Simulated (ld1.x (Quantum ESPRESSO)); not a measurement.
# Actinium: generating and testing a TM potential

Aim: build the potential from the settings below, then test how well it stands in for the atom: other configurations, scattering, ghost states and the plane-wave cutoff that it needs.

The numbers are computed with ld1.x (Quantum ESPRESSO) 7.5 (PBE, scalar-relativistic, spin-unpolarised reference atom).

**1. Settings**

Typed settings, in words:

| Item | Value |
| --- | --- |
| element | actinium (Ac, Z = 89) |
| type | norm-conserving Troullier–Martins (Kleinman–Bylander form) |
| frozen core | [Rn] |
| valence charge | 3 |
| reference configuration | 6d1 7s2 7p0 |
| partial waves | 7s (bound): rc 3.55 bohr; 7p (bound, empty): rc 4.20 bohr; 5f channel at -0.1 Ry: rc 3.25 bohr; 6d (bound): rc 3.45 bohr |
| local potential | the d channel |
| core correction | a·sin(br)/r model core inside 2.80 bohr |

The outer shells as boxes (Hund's rule for the drawing; the calculation is spin-unpolarised):

```
[Rn] core
6d [↑ ][  ][  ][  ][  ]
7s [↑↓]
7p [  ][  ][  ]
```

An earlier all-electron run gives the scale for the radii.

All-electron outer shells of the reference configuration (PBE, scalar-relativistic, ld1.x):

```json
{"shell": "6s", "level (eV)": "-40.59", "outermost node (bohr)": "0.84", "outermost maximum (bohr)": "1.45"}
{"shell": "6p", "level (eV)": "-20.12", "outermost node (bohr)": "0.95", "outermost maximum (bohr)": "1.75"}
{"shell": "7s", "level (eV)": "-3.94", "outermost node (bohr)": "1.90", "outermost maximum (bohr)": "3.76"}
{"shell": "6d", "level (eV)": "-2.25", "outermost node (bohr)": "1.17", "outermost maximum (bohr)": "2.65"}
{"shell": "7p", "level (eV)": "-1.18", "outermost node (bohr)": "2.40", "outermost maximum (bohr)": "5.20"}
```

**2. Generation**

The input, Ac.in:

```
 &input
   title='Ac', zed=89., rel=1, dft='PBE', iswitch=3,
   config='[Rn] 5f-2 6d1 7s2 7p0',
   nld=4, rlderiv=4.55, eminld=-2.0, emaxld=5.0, deld=0.02
 /
 &inputp
   pseudotype=2, tm=.true., lloc=2,
   nlcc=.true., rcore=2.80,
   file_pseudopw='Ac.UPF', file_wfcaegen='ae.wfc', file_wfcncgen='nc.wfc', file_beta='beta', file_chi='chi'
 /
4
7S  1  0   2.00   0.00  3.55  3.55  0.0
7P  2  1   0.00   0.00  4.20  4.20  0.0
5F  4  3  -2.00  -0.10  3.25  3.25  0.0
6D  3  2   1.00   0.00  3.45  3.45  0.0
 &test
   configts(1)='6d1 7s2 7p0'
 /
```

Run with:

```
ld1.x < Ac.in > Ac.out
```

What the program wrote to Ac.out (without the banner and most projector matrices):

```text
     Program LD1 v.7.5
     --------------------------- All-electron run ----------------------------

     Ac
     scalar relativistic calculation

     atomic number is 89.00
     dft =PBE   lsd =0 sic =0 latt =0  beta=0.20 tr2=1.0E-14
     Exchange-correlation= PBE
                           (   1   4   3   4   0   0   0)
     mesh =1289 r(mesh) = 100.62127 a.u. xmin = -7.00 dx = 0.01250
     1 Ry =  13.60569312 eV, c = 137.03599908

     n l     nl                  e(Ry)          e(Ha)          e(eV)
     1 0     1S 1( 2.00)     -7873.5173     -3936.7586   -107124.6601
     2 0     2S 1( 2.00)     -1453.4931      -726.7466    -19775.7817
     2 1     2P 1( 6.00)     -1219.9261      -609.9631    -16597.9405
     3 0     3S 1( 2.00)      -362.4540      -181.2270     -4931.4373
     3 1     3P 1( 6.00)      -297.0770      -148.5385     -4041.9378
     4 0     4S 1( 2.00)       -90.0625       -45.0313     -1225.3629
     4 1     4P 1( 6.00)       -68.6904       -34.3452      -934.5801
     3 2     3D 1(10.00)      -237.6221      -118.8111     -3233.0140
     5 0     5S 1( 2.00)       -19.3143        -9.6571      -262.7838
     5 1     5P 1( 6.00)       -12.8720        -6.4360      -175.1327
     4 2     4D 1(10.00)       -46.2487       -23.1244      -629.2460
     6 0     6S 1( 2.00)        -2.9832        -1.4916       -40.5879
     5 2     5D 1(10.00)        -5.8894        -2.9447       -80.1288
     4 3     4F 1(14.00)       -22.1056       -11.0528      -300.7615
     6 1     6P 1( 6.00)        -1.4789        -0.7394       -20.1211
     6 2     6D 1( 1.00)        -0.1655        -0.0828        -2.2521
     7 0     7S 1( 2.00)        -0.2899        -0.1450        -3.9448
     7 1     7P 1( 0.00)        -0.0870        -0.0435        -1.1843

     final scf error:  8.0E-15 reached in  30 iterations

     Etot =  -51407.762214 Ry,  -25703.881107 Ha, -699438.236826 eV

     Ekin =   59735.427838 Ry,   29867.713919 Ha,  812741.899737 eV
     Encl = -129524.662602 Ry,  -64762.331301 Ha,-1762272.811219 eV
     Eh   =   19271.067127 Ry,    9635.533563 Ha,  262196.225477 eV
     Exc  =    -889.594577 Ry,    -444.797289 Ha,  -12103.550820 eV

     normalization and overlap integrals

     s(1S/1S) =  1.000000  <r> =   0.0143  <r2> =    0.0003  r(max) =   0.0086
     s(2S/2S) =  1.000000  <r> =   0.0602  <r2> =    0.0043  r(max) =   0.0510
     s(2P/2P) =  1.000000  <r> =   0.0556  <r2> =    0.0038  r(max) =   0.0428
     s(3S/3S) =  1.000000  <r> =   0.1552  <r2> =    0.0276  r(max) =   0.1439
     s(3P/3P) =  1.000000  <r> =   0.1588  <r2> =    0.0293  r(max) =   0.1457
     s(4S/4S) =  1.000000  <r> =   0.3376  <r2> =    0.1286  r(max) =   0.3203
     s(4P/4P) =  1.000000  <r> =   0.3625  <r2> =    0.1492  r(max) =   0.3409
     s(3D/3D) =  1.000000  <r> =   0.1442  <r2> =    0.0243  r(max) =   0.1193
     s(5S/5S) =  1.000000  <r> =   0.7140  <r2> =    0.5696  r(max) =   0.6780
     s(5P/5P) =  1.000000  <r> =   0.8047  <r2> =    0.7266  r(max) =   0.7493
     s(4D/4D) =  1.000000  <r> =   0.3773  <r2> =    0.1639  r(max) =   0.3452
     s(6S/6S) =  1.000000  <r> =   1.5994  <r2> =    2.8576  r(max) =   1.4533
     s(5D/5D) =  1.000000  <r> =   0.9607  <r2> =    1.0495  r(max) =   0.8597
     s(4F/4F) =  1.000000  <r> =   0.3787  <r2> =    0.1688  r(max) =   0.3009
     s(6P/6P) =  1.000000  <r> =   1.9756  <r2> =    4.3956  r(max) =   1.7531
     s(6D/6D) =  1.000000  <r> =   3.5567  <r2> =   15.1206  r(max) =   2.6482
     s(7S/7S) =  1.000000  <r> =   4.3386  <r2> =   21.2421  r(max) =   3.7579
     s(7P/7P) =  1.000000  <r> =   6.3304  <r2> =   45.8454  r(max) =   5.2011

     ------------------------ End of All-electron run ------------------------

     --------------------- Generating NC pseudopotential ---------------------

      Generating local pot.: lloc=2, matching radius rcloc =   3.4500

      Computing core charge for nlcc:

       r > 2.82 : true rho core
       r < 2.82 : rho core = a sin(br)/r    a=   1.19  b=   0.96

      Integrated core pseudo-charge :   4.39

      Wfc   7S  rcut= 3.530  Using Troullier-Martins method

      Wfc   7P  rcut= 4.205  Using Troullier-Martins method

      Wfc   5F  rcut= 3.275  Using Troullier-Martins method

     ------------------- End of pseudopotential generation -------------------

     [... the all-electron block is printed once more ...]


     Computing logarithmic derivative in   4.56142
     Computing logarithmic derivative in   4.56142
     Computing the partial wave expansion
     R is outside the sphere for l=    0 j= 0.00
     R is outside the sphere for l=    1 j= 0.00
       no projector for channel:   2
     R is outside the sphere for l=    3 j= 0.00

     ---------------------- Testing the pseudopotential ----------------------

     Ac
     scalar relativistic calculation

     atomic number is 89.00   valence charge is  3.00
     dft =PBE   lsd =0 sic =0 latt =0  beta=0.20 tr2=1.0E-14
     mesh =1289 r(mesh) = 100.62127 xmin = -7.00 dx = 0.01250

     n l     nl             e AE (Ry)        e PS (Ry)    De AE-PS (Ry)
     3 2     6D   1( 1.00)       -0.16552       -0.16552        0.00000
     1 0     7S   1( 2.00)       -0.28994       -0.28994        0.00000
     2 1     7P   1( 0.00)       -0.08705       -0.08705       -0.00000

     eps = 2.3E-15  iter =  7

     Etot =  -51407.762214 Ry,  -25703.881107 Ha, -699438.236826 eV
     Etotps =    -5.156630 Ry,      -2.578315 Ha,     -70.159520 eV

     Ekin =       1.326061 Ry,       0.663030 Ha,      18.041975 eV
     Encl =      -5.159965 Ry,      -2.579983 Ha,     -70.204901 eV
     Ehrt =       1.981921 Ry,       0.990961 Ha,      26.965412 eV
     Ecxc =      -3.781390 Ry,      -1.890695 Ha,     -51.448438 eV
     (Ecc =      -2.588597 Ry,      -1.294298 Ha,     -35.219653 eV)
     Epseu=       0.476744 Ry,       0.238372 Ha,       6.486432 eV

     ---------------------- End of pseudopotential test ----------------------
```

Wall time 1.8 s (1 thread of Neoverse-V2, shared host). (Generation and the later configuration tests together.)

All-electron and pseudo partial waves u(r) = r·R(r), from the program's wave files:

| r (bohr) | 7s AE | 7s PS |
| --- | --- | --- |
| 0.210 | -0.0773 | 0.0110 |
| 0.420 | 0.0648 | 0.0227 |
| 0.630 | 0.1578 | 0.0361 |
| 0.840 | -0.0287 | 0.0519 |
| 1.050 | -0.2073 | 0.0712 |
| 1.260 | -0.2714 | 0.0951 |
| 1.470 | -0.2332 | 0.1247 |
| 1.680 | -0.1330 | 0.1611 |
| 1.890 | -0.0069 | 0.2047 |
| 2.100 | 0.1212 | 0.2553 |
| 2.310 | 0.2373 | 0.3111 |
| 2.520 | 0.3350 | 0.3691 |
| 2.730 | 0.4126 | 0.4250 |
| 2.940 | 0.4710 | 0.4741 |
| 3.150 | 0.5122 | 0.5126 |
| 3.360 | 0.5386 | 0.5386 |
| 3.570 | 0.5525 | 0.5525 |
| 3.780 | 0.5561 | 0.5561 |
| 3.990 | 0.5513 | 0.5513 |
| 4.200 | 0.5398 | 0.5398 |
| 4.410 | 0.5230 | 0.5230 |
| 4.620 | 0.5022 | 0.5022 |
| 4.830 | 0.4786 | 0.4786 |
| 5.040 | 0.4530 | 0.4530 |
| 5.250 | 0.4263 | 0.4263 |
| 5.460 | 0.3992 | 0.3992 |

**3. Testing the new file in other configurations**

The input, Ac.test.in:

```
 &input
   title='Ac', zed=89., rel=1, dft='PBE', iswitch=2,
   config='[Rn] 5f-2 6d1 7s2 7p0'
 /
 &test
   file_pseudo='Ac.UPF', nconf=8,
   configts(1)='6d1 7s2 7p0',
   configts(2)='6d1 7s1 7p0',
   configts(3)='6d1 7s0 7p0',
   configts(4)='6d1 7s1.5 7p0',
   configts(5)='6d2 7s1 7p0',
   configts(6)='6d1 7s0 7p1',
   configts(7)='6d1.5 7s1.5 7p0',
   configts(8)='6d2 7s0 7p0'
 /
```

Run with:

```
ld1.x < Ac.test.in > Ac.test.out
```

Ac.test.out, the pseudopotential blocks, each with the warnings that came before it:

```text
     ---------------------- Testing the pseudopotential ----------------------

     Ac
     scalar relativistic calculation

     atomic number is 89.00   valence charge is  3.00
     dft =PBE   lsd =0 sic =0 latt =0  beta=0.20 tr2=1.0E-14
     mesh =1289 r(mesh) = 100.62127 xmin = -7.00 dx = 0.01250

     n l     nl             e AE (Ry)        e PS (Ry)    De AE-PS (Ry)
     3 2     6D   1( 1.00)       -0.16552       -0.16552        0.00000
     1 0     7S   1( 2.00)       -0.28994       -0.28994        0.00000
     2 1     7P   1( 0.00)       -0.08705       -0.08705       -0.00000

     eps = 2.2E-15  iter =  7

     Etot =  -51407.762214 Ry,  -25703.881107 Ha, -699438.236826 eV
     Etotps =    -5.156630 Ry,      -2.578315 Ha,     -70.159520 eV

     Ekin =       1.326061 Ry,       0.663030 Ha,      18.041975 eV
     Encl =      -5.159965 Ry,      -2.579983 Ha,     -70.204901 eV
     Ehrt =       1.981921 Ry,       0.990961 Ha,      26.965412 eV
     Ecxc =      -3.781390 Ry,      -1.890695 Ha,     -51.448438 eV
     (Ecc =      -2.588597 Ry,      -1.294298 Ha,     -35.219653 eV)
     Epseu=       0.476744 Ry,       0.238372 Ha,       6.486432 eV

     ---------------------- End of pseudopotential test ----------------------

     ---------------------- Testing the pseudopotential ----------------------

     Ac
     [...]
     n l     nl             e AE (Ry)        e PS (Ry)    De AE-PS (Ry)
     3 2     6D   1( 1.00)       -0.54736       -0.55060        0.00324
     1 0     7S   1( 1.00)       -0.63738       -0.63953        0.00215
     2 1     7P   1( 0.00)       -0.37786       -0.39096        0.01309  !

     eps = 7.3E-15  iter =  6

     Etot =  -51407.302175 Ry,  -25703.651087 Ha, -699431.977668 eV
     Etotps =    -4.695515 Ry,      -2.347758 Ha,     -63.885739 eV
     dEtot_ae =       0.460040 Ry
     dEtot_ps =       0.461114 Ry,   Delta E=      -0.001075 Ry

     [...]
     ---------------------- End of pseudopotential test ----------------------

     Warning: n=1, l=0 expected 0 nodes, found 1
     Warning: n=2, l=1 expected 0 nodes, found 1
     ---------------------- Testing the pseudopotential ----------------------

     Ac
     [...]
     n l     nl             e AE (Ry)        e PS (Ry)    De AE-PS (Ry)
     3 2     6D   1( 1.00)       -0.98186       -0.99052        0.00866  !
     1 0     7S   1( 0.00)       -1.02311       -1.13696        0.11385  !
     2 1     7P   1( 0.00)       -0.70823       -0.85144        0.14321  !

     eps = 1.4E-15  iter =  7

     Etot =  -51406.475331 Ry,  -25703.237666 Ha, -699420.727891 eV
     Etotps =    -3.864778 Ry,      -1.932389 Ha,     -52.582989 eV
     dEtot_ae =       1.286883 Ry
     dEtot_ps =       1.291851 Ry,   Delta E=      -0.004968 Ry

     [...]
     ---------------------- End of pseudopotential test ----------------------

     ---------------------- Testing the pseudopotential ----------------------

     Ac
     [...]
     n l     nl             e AE (Ry)        e PS (Ry)    De AE-PS (Ry)
     3 2     6D   1( 1.00)       -0.34897       -0.35025        0.00128
     1 0     7S   1( 1.50)       -0.45845       -0.45932        0.00087
     2 1     7P   1( 0.00)       -0.22664       -0.22801        0.00137

     eps = 4.9E-15  iter =  9

     Etot =  -51407.575664 Ry,  -25703.787832 Ha, -699435.698682 eV
     Etotps =    -4.969822 Ry,      -2.484911 Ha,     -67.617867 eV
     dEtot_ae =       0.186550 Ry
     dEtot_ps =       0.186808 Ry,   Delta E=      -0.000258 Ry

     [...]
     ---------------------- End of pseudopotential test ----------------------

     ---------------------- Testing the pseudopotential ----------------------

     Ac
     [...]
     n l     nl             e AE (Ry)        e PS (Ry)    De AE-PS (Ry)
     3 2     6D   1( 2.00)       -0.13536       -0.13295       -0.00241
     1 0     7S   1( 1.00)       -0.26757       -0.26827        0.00070
     2 1     7P   1( 0.00)       -0.07790       -0.07991        0.00202

     eps = 5.4E-15  iter = 16

     Etot =  -51407.633965 Ry,  -25703.816983 Ha, -699436.491911 eV
     Etotps =    -5.026306 Ry,      -2.513153 Ha,     -68.386378 eV
     dEtot_ae =       0.128249 Ry
     dEtot_ps =       0.130323 Ry,   Delta E=      -0.002075 Ry

     [...]
     ---------------------- End of pseudopotential test ----------------------

     ---------------------- Testing the pseudopotential ----------------------

     Ac
     [...]
     n l     nl             e AE (Ry)        e PS (Ry)    De AE-PS (Ry)
     3 2     6D   1( 1.00)       -0.61364       -0.56986       -0.04378  !
     1 0     7S   1( 0.00)       -0.68941       -0.65964       -0.02977  !
     2 1     7P   1( 1.00)       -0.42600       -0.41208       -0.01392  !

     eps = 2.8E-15  iter = 13

     Etot =  -51407.040506 Ry,  -25703.520253 Ha, -699428.417490 eV
     Etotps =    -4.446937 Ry,      -2.223468 Ha,     -60.503658 eV
     dEtot_ae =       0.721708 Ry
     dEtot_ps =       0.709693 Ry,   Delta E=       0.012015 Ry

     [...]
     ---------------------- End of pseudopotential test ----------------------

     ---------------------- Testing the pseudopotential ----------------------

     Ac
     [...]
     n l     nl             e AE (Ry)        e PS (Ry)    De AE-PS (Ry)
     3 2     6D   1( 1.50)       -0.14948       -0.14760       -0.00188
     1 0     7S   1( 1.50)       -0.27809       -0.27816        0.00006
     2 1     7P   1( 0.00)       -0.08201       -0.08288        0.00087

     eps = 3.5E-15  iter =  8

     Etot =  -51407.699073 Ry,  -25703.849536 Ha, -699437.377742 eV
     Etotps =    -5.092827 Ry,      -2.546414 Ha,     -69.291446 eV
     dEtot_ae =       0.063142 Ry
     dEtot_ps =       0.063802 Ry,   Delta E=      -0.000661 Ry

     [...]
     ---------------------- End of pseudopotential test ----------------------

     ---------------------- Testing the pseudopotential ----------------------

     Ac
     [...]
     n l     nl             e AE (Ry)        e PS (Ry)    De AE-PS (Ry)
     3 2     6D   1( 2.00)       -0.49423       -0.49153       -0.00270
     1 0     7S   1( 0.00)       -0.59608       -0.59786        0.00178
     2 1     7P   1( 0.00)       -0.35020       -0.35416        0.00396

     eps = 1.6E-15  iter =  7

     Etot =  -51407.206475 Ry,  -25703.603238 Ha, -699430.675610 eV
     Etotps =    -4.597533 Ry,      -2.298767 Ha,     -62.552624 eV
     dEtot_ae =       0.555739 Ry
     dEtot_ps =       0.559097 Ry,   Delta E=      -0.003357 Ry

     [...]
     ---------------------- End of pseudopotential test ----------------------
```

The tests as a table, with energies relative to 6d1 7s2 7p0. A star marks tests that logged a warning.

| valence configuration | charge | ΔE all-electron (eV) | error AE − PS (meV) |
| --- | --- | --- | --- |
| 6d1 7s1 7p0 | +1 | 6.259 | -15 |
| 6d1 7s0 7p0 * | +2 | 17.509 | -68 |
| 6d1 7s1.5 7p0 | +0.5 | 2.538 | -3.5 |
| 6d2 7s1 7p0 | 0 | 1.745 | -28 |
| 6d1 7s0 7p1 | +1 | 9.819 | +163 |
| 6d1.5 7s1.5 7p0 | 0 | 0.859 | -9.0 |
| 6d2 7s0 7p0 | +1 | 7.561 | -46 |

**4. Logarithmic derivatives**

Taken from the files of the generation run. The phase is arctan(r·u′/u) with u = r·R, unwrapped, with energies in Ry. A pole is an energy at which the radial function vanishes at the test radius. The pseudo phase is shifted by a multiple of π to meet the all-electron one at the reference energy. Levels narrower than the energy grid can be missing from the poles. The last column is the largest difference on the grid between −1 and +1 Ry.

```tsv
channel	radius (bohr)	reference (Ry)	poles AE	poles PS	window around the reference with phases within 0.05 rad (Ry)	largest difference near zero (rad)
s	4.56	-0.29	0.27, 3.29	-0.61, 0.28, 2.70	-0.5 to 1.2	3.126
p	4.56	-0.09	-1.46, 1.02, 4.33	0.08, 1.20, 3.82	-1.4 to 0.0	3.095
d	4.56	-0.17	0.06, 2.31	0.06, 2.20	below 0.8	0.075
f	4.56	-0.10	0.05, 1.65, 4.37	0.05, 1.84	below 0.5	0.179
```

Phases (rad) along the scan:

| E (Ry) | s AE | s PS | f AE | f PS |
| --- | --- | --- | --- | --- |
| -2.00 | 1.393 | 4.533 | 1.423 | 1.423 |
| -1.52 | 1.354 | 4.493 | 1.404 | 1.404 |
| -1.04 | 1.269 | 4.405 | 1.375 | 1.375 |
| -0.56 | 0.867 | 0.945 | 1.319 | 1.320 |
| -0.08 | -1.335 | -1.332 | 0.976 | 0.976 |
| 0.40 | -1.613 | -1.609 | -2.066 | -2.039 |
| 0.88 | -1.755 | -1.756 | -4.047 | -3.868 |
| 1.36 | -2.127 | -2.257 | -4.617 | -4.570 |
| 1.84 | -4.184 | -4.394 | -4.759 | -4.712 |
| 2.32 | -4.561 | -4.637 | -4.904 | -4.802 |
| 2.80 | -4.658 | -4.728 | -5.824 | -4.934 |
| 3.28 | -4.712 | -4.819 | -7.617 | -5.641 |
| 3.76 | -4.755 | -5.136 | -7.776 | -7.517 |
| 4.24 | -4.808 | -7.530 | -7.841 | -7.726 |
| 4.72 | -4.908 | -7.754 | -7.889 | -7.797 |

**5. Cutoff and ghost test in a Bessel basis**

This step uses the generator's waves and projectors in a separate script. Basis: spherical Bessel functions vanishing at 20 bohr, q² up to the cutoff; potential fixed at the reference.

All-electron valence levels (Ry): 7s -0.2899, 7p -0.0871, 6d -0.1655. The lowest levels of each channel (Ry) by cutoff; the last column sums, over occupied levels, occupation times the distance from the level at 400 Ry. A positive value at high cutoff is not a bound level.

| cutoff (Ry) | s #1 | s #2 | p #1 | f #1 | d #1 | Σ f·Δε (mRy) |
| --- | --- | --- | --- | --- | --- | --- |
| 8 | -0.6025 | -0.2898 | -0.0869 | 0.0877 | -0.1648 | 0.9 |
| 10 | -0.6039 | -0.2898 | -0.0869 | 0.0876 | -0.1655 | 0.3 |
| 12 | -0.6043 | -0.2899 | -0.0870 | 0.0875 | -0.1655 | 0.2 |
| 400 | -0.6055 | -0.2899 | -0.0870 | 0.0033 | -0.1655 | 0.0 |

The sum stays within 10 mRy from 8 Ry and within 1 mRy from 8 Ry. The sum leaves out empty levels, which can need more. Ghost test: ghost state, bound below the all-electron valence or empty levels of the same l: s at -8.2 eV.

**6. Results**

| quantity | value |
| --- | --- |
| cutoffs for 10 and 1 mRy, occupied levels | 8 Ry and 8 Ry |
| bound ghosts | s at -8.24 eV |
| largest test error (AE − PS) | +163 meV, for 6d1 7s0 7p1 |
| largest phase difference near zero energy, channels read | 3.126 rad |

In words: A bound ghost (s) makes it unfit for use: electrons can fall into a state that the atom doesn't have. By total energies transferability is poor: the largest error is 163 meV on 9.8 eV, for 6d1 7s0 7p1. It counts as soft on the atom at that tolerance, with 8 Ry needed at the looser tolerance. Near zero energy the largest phase difference among the channels read is 3.13 rad, in the s channel. A step near π is an extra or missing state, not a misfit of shape. The pseudo curves have poles with no partner nearby in the atom's: s at -0.61 Ry, p at 0.08 Ry. At positive energy that is a spurious or a displaced resonance. These are tests on the free atom; a crystal test is still owed.
